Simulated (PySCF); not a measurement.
# GaF (SMILES [F][Ga]) at MP2/STO-6G

Aim: the energy change on altering one bond length of GaF at MP2/STO-6G, from 2 runs. 

Program for the calculation: PySCF 2.14.0.

## 1. Starting point

The species is GaF (2 atoms), meant as a singlet with charge 0. SMILES: `[F][Ga]`. The coordinates come from a PBE0-D4/def2-TZVP relaxation.

Bond lengths: F1–Ga2 1.787 Å.

## 2. A single-point energy at MP2/STO-6G

start.xyz

```xyz
2

F      0.000000     0.000000     0.006300
Ga     0.000000     0.000000     1.792850
```

input.py

```python
# FGa
from pyscf import gto, mp

mol = gto.Mole()
mol.atom = 'start.xyz'
mol.basis = 'sto-6g'
mol.verbose = 3
mol.max_memory = 1860
mol.build()

calc0 = mol.RHF()
calc0.conv_tol = 1e-10
calc0.kernel()
if not calc0.converged:
    calc0 = calc0.newton().run(calc0.mo_coeff, calc0.mo_occ)

pt = mp.MP2(calc0, frozen=10).run()
e_tot = pt.e_tot
print('E(%s) = %.9f' % ('MP2', e_tot))
```

Launch:

```
$ OMP_NUM_THREADS=1 python input.py
```

Standard output:

```text
SCF not converged.
SCF energy = -2011.54210649321
converged SCF energy = -2011.54870729097
E(RMP2) = -2011.62104445329  E_corr = -0.072337162321241
E(SCS-RMP2) = -2011.62003596071  E_corr = -0.0713286697354219
E(MP2) = -2011.621044453
```

Wall time 0.68 s (1 thread of AMD EPYC 9R45 (Zen 5), shared host); peak memory 0.12 GiB.

## 3. The distorted shape at the same level

input.py

```python
from pyscf import gto, mp

molecule = gto.Mole()
molecule.atom = [
    ('F', (0.000000, -0.000000, -0.351050)),
    ('Ga', (-0.000000, 0.000000, 1.792850)),
]
molecule.max_memory = 1860
molecule.verbose = 3
molecule.basis = 'sto-6g'
molecule.build()

mf = molecule.RHF()
mf.conv_tol = 1e-10
mf.kernel()
if not mf.converged:
    mf = mf.newton().run(mf.mo_coeff, mf.mo_occ)

pt = mp.MP2(mf, frozen=10).run()
energy = pt.e_tot
print(f'total energy: {energy:.8f} hartree')
```

Launch:

```
$ OMP_NUM_THREADS=1 python input.py
```

Standard output:

```text
converged SCF energy = -2011.45854057961
E(RMP2) = -2011.51829580378  E_corr = -0.0597552241717652
E(SCS-RMP2) = -2011.52263309602  E_corr = -0.0640925164114001
total energy: -2011.51829580 hartree
```

Run time: 0.6 s. Hardware: 1 thread of AMD EPYC 9R45 (Zen 5), shared host; peak memory 0.12 GiB.

## 4. Summary of results

Level: MP2/STO-6G, 10 core orbitals frozen.

| quantity | value |
| --- | --- |
| first shape: total energy | -2011.62104 Eh |
| first shape: dipole moment (Hartree–Fock density) | 0.16 D |
| first shape: HOMO energy (Hartree–Fock orbitals) | -6.50 eV |
| first shape: LUMO energy (Hartree–Fock orbitals) | 5.39 eV |
| first shape: HOMO–LUMO gap (Hartree–Fock orbitals) | 11.89 eV |
| first shape: correlation energy (10 core orbitals frozen) | -72.3 mEh |
| distorted shape: total energy | -2011.51830 Eh |
| distorted shape: dipole moment (Hartree–Fock density) | 1.56 D |
| distorted shape: HOMO energy (Hartree–Fock orbitals) | -3.64 eV |
| distorted shape: LUMO energy (Hartree–Fock orbitals) | 4.91 eV |
| distorted shape: HOMO–LUMO gap (Hartree–Fock orbitals) | 8.55 eV |
| distorted shape: correlation energy (10 core orbitals frozen) | -59.8 mEh |
| energy change with the F1–Ga2 bond stretched from 1.787 to 2.144 Å | 2.796 eV |

What this shows: With the F1–Ga2 bond stretched from 1.787 to 2.144 Å the energy rises by 2.80 eV (64 kcal/mol). The first shape isn't relaxed at this level, so the change isn't measured from a minimum. The minimal basis adds a large error of its own.
